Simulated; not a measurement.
# r2SCAN/def2-TZVP run of CH6Si (methylsilane)

Aim: the electronic atomisation energy of CH6Si (methylsilane) at r2SCAN/def2-TZVP, from 4 runs. 

The calculation is run with an electronic-structure code.

45 further runs of the same task are left out: 45 set aside as unsound or not needed.

### Step 1. The structure to begin with

CH6Si: 8 atoms, total charge 0, spin state singlet. As SMILES, `C[SiH3]`. Geometry: relaxed at PBE0-D4/def2-TZVP.

Bond lengths: C1–Si2 1.871 Å, C1–H3 1.092 Å, C1–H4 1.092 Å, C1–H5 1.092 Å, Si2–H6 1.488 Å, Si2–H7 1.488 Å, Si2–H8 1.488 Å. Some angles: C1–Si2–H6 110.7°, C1–Si2–H7 110.7°, C1–Si2–H8 110.7°, Si2–C1–H3 110.8°, Si2–C1–H4 110.8°, Si2–C1–H5 110.8°, H6–Si2–H7 108.2°, H6–Si2–H8 108.2°, H7–Si2–H8 108.2°, H3–C1–H4 108.1°.

### Step 2. The energy at r2SCAN/def2-TZVP

job.yaml reads:

```yaml
crystal:
  periodic: [false, false, false]
  atoms:
    - {symbol: C, position_ang: [-0.181500, 0.239740, -0.940300]}
    - {symbol: Si, position_ang: [0.162420, -0.214550, 0.841500]}
    - {symbol: H, position_ang: [-1.240470, 0.112510, -1.175580]}
    - {symbol: H, position_ang: [0.395470, -0.391420, -1.619800]}
    - {symbol: H, position_ang: [0.086600, 1.280720, -1.133860]}
    - {symbol: H, position_ang: [-0.624960, 0.646220, 1.765390]}
    - {symbol: H, position_ang: [1.605560, -0.040010, 1.159870]}
    - {symbol: H, position_ang: [-0.203110, -1.633210, 1.102780]}
basis:
  gaussian:
    orbitals: def2-TZVP
hamiltonian:
  xc: {name: r2SCAN}
accuracy: high
output:
  orbitals: {seedname: orbitals}
```

Started as:

```sh
$ dft run job.yaml --threads 1 --pin off --max-ram 3480MiB --events-out events.jsonl --progress --plain --runs-dir runs
```

Output:

```text
Warning: RAYON_NUM_THREADS=1 ignored (pool sized by the plan → 1); use --threads N
Functional definition: r2SCAN
  name "r2SCAN"
  parameter k0 = 0.174
  parameter k1 = 0.065
  parameter a1 = 4.9479
  exchange = r2scan_x(k0 = k0, k1 = k1, a1 = a1)
  correlation = r2scan_c
1981 factors; integrals over basis functions are off by at most 3.8e-9 eV
mean field evaluation 1: about -9005.1032 eV, gradient 5.3e1 eV
mean field evaluation 2: about -8999.7017 eV, gradient 6.5e1 eV
mean field evaluation 4: about -9011.6311 eV, gradient 1.2e0 eV
mean field evaluation 8: about -9011.6303 eV, gradient 1.2e-2 eV
mean field evaluation 16: about -9011.6303 eV, gradient 5.1e-7 eV
mean field -9011.63034522 eV, -331.1713068844 hartree, gradient 3.7e-8 eV, S^2 0.000000; 0 other end points of the search recorded, 0 dependent functions left out
reference -9011.63034612 eV, -331.1713069174 hartree; 13, 13 occupied and 91, 91 virtual orbitals, 1981 factors
Total energy: -9011.63034612 eV, -331.1713069174 hartree
```

It took 11 s on 1 thread of Arm Neoverse V2, shared host; peak memory 0.29 GiB.

### Step 3. The C atom at the same level

in.yaml reads:

```yaml
crystal:
  periodic: [false, false, false]
  atoms:
    - {symbol: C, position_ang: [0.000000, 0.000000, 0.000000]}
basis:
  gaussian:
    orbitals: def2-TZVP
magnetization:
  spin_polarized: true
  initial_magnetization: 2
hamiltonian:
  xc: r2scan
accuracy: high
```

Run the same way, it converges to -37.83292 Eh (log not shown).

### Step 4. The H atom, same level

molecule.yaml reads:

```yaml
crystal:
  periodic: [false, false, false]
  atoms:
    - symbol: H
      position_ang: [0.000000, 0.000000, 0.000000]
basis:
  gaussian:
    orbitals: def2-TZVP
magnetization:
  spin_polarized: true
  initial_magnetization: 1
hamiltonian:
  xc: {name: r2SCAN}
accuracy: high
```

Run the same way, it converges to -0.49993 Eh (log not shown).

### Step 5. The Si atom

molecule.yaml reads:

```yaml
crystal:
  periodic: [false, false, false]
  atoms:
    - symbol: Si
      position_ang: [0.000000, 0.000000, 0.000000]
basis:
  gaussian: {orbitals: def2-TZVP}
accuracy: high
magnetization: {spin_polarized: true, initial_magnetization: 2}
hamiltonian: {xc: r2scan}
```

Started as:

```sh
$ dft run molecule.yaml --threads 1 --pin off --max-ram 3480MiB --events-out events.jsonl --progress --plain --runs-dir runs
```

Output:

```text
Warning: RAYON_NUM_THREADS=1 ignored (pool sized by the plan → 1); use --threads N
[... 7 set-up lines as earlier in the session ...]
365 factors; integrals over basis functions are off by at most 3.6e-9 eV
mean field evaluation 1: about -7873.2658 eV, gradient 3.3e0 eV
mean field evaluation 2: about -7873.3702 eV, gradient 1.5e0 eV
mean field evaluation 4: about -7873.3740 eV, gradient 4.8e-1 eV
mean field evaluation 8: about -7873.3753 eV, gradient 1.6e-3 eV
mean field evaluation 16: about -7873.3753 eV, gradient 5.3e-8 eV
mean field evaluation 32: about -7873.3753 eV, gradient 9.2e-9 eV
mean field evaluation 64: about -7873.3753 eV, gradient 6.3e-6 eV
mean field evaluation 96: about -7873.2353 eV, gradient 3.6e0 eV
mean field -7873.37528950 eV, -289.3412051237 hartree, gradient 3.9e-8 eV, S^2 2.009727; 10 other end points of the search recorded, 0 dependent functions left out
reference -7873.37529213 eV, -289.3412052203 hartree; 8, 6 occupied and 29, 31 virtual orbitals, 365 factors
Total energy: -7873.37529213 eV, -289.3412052203 hartree
```

It took 12 s on 1 thread of Arm Neoverse V2, shared host; peak memory 0.13 GiB.

### Step 6. Summary of results

Level: r2SCAN/def2-TZVP.

| quantity | value |
| --- | --- |
| molecule: total energy | -331.17131 Eh |
| molecule: HOMO energy | -8.21 eV |
| molecule: LUMO energy | 0.50 eV |
| molecule: HOMO–LUMO gap | 8.71 eV |
| C atom: total energy | -37.83292 Eh |
| C atom: ⟨S²⟩ | 2.006 |
| H atom: total energy | -0.49993 Eh |
| H atom: ⟨S²⟩ | 0.750 |
| Si atom: total energy | -289.34121 Eh |
| Si atom: ⟨S²⟩ | 2.010 |
| electronic atomisation energy | 27.147 eV |

In words: Taking the molecule apart into free atoms costs 27.15 eV (626 kcal/mol), before zero-point energy and without spin-orbit coupling.
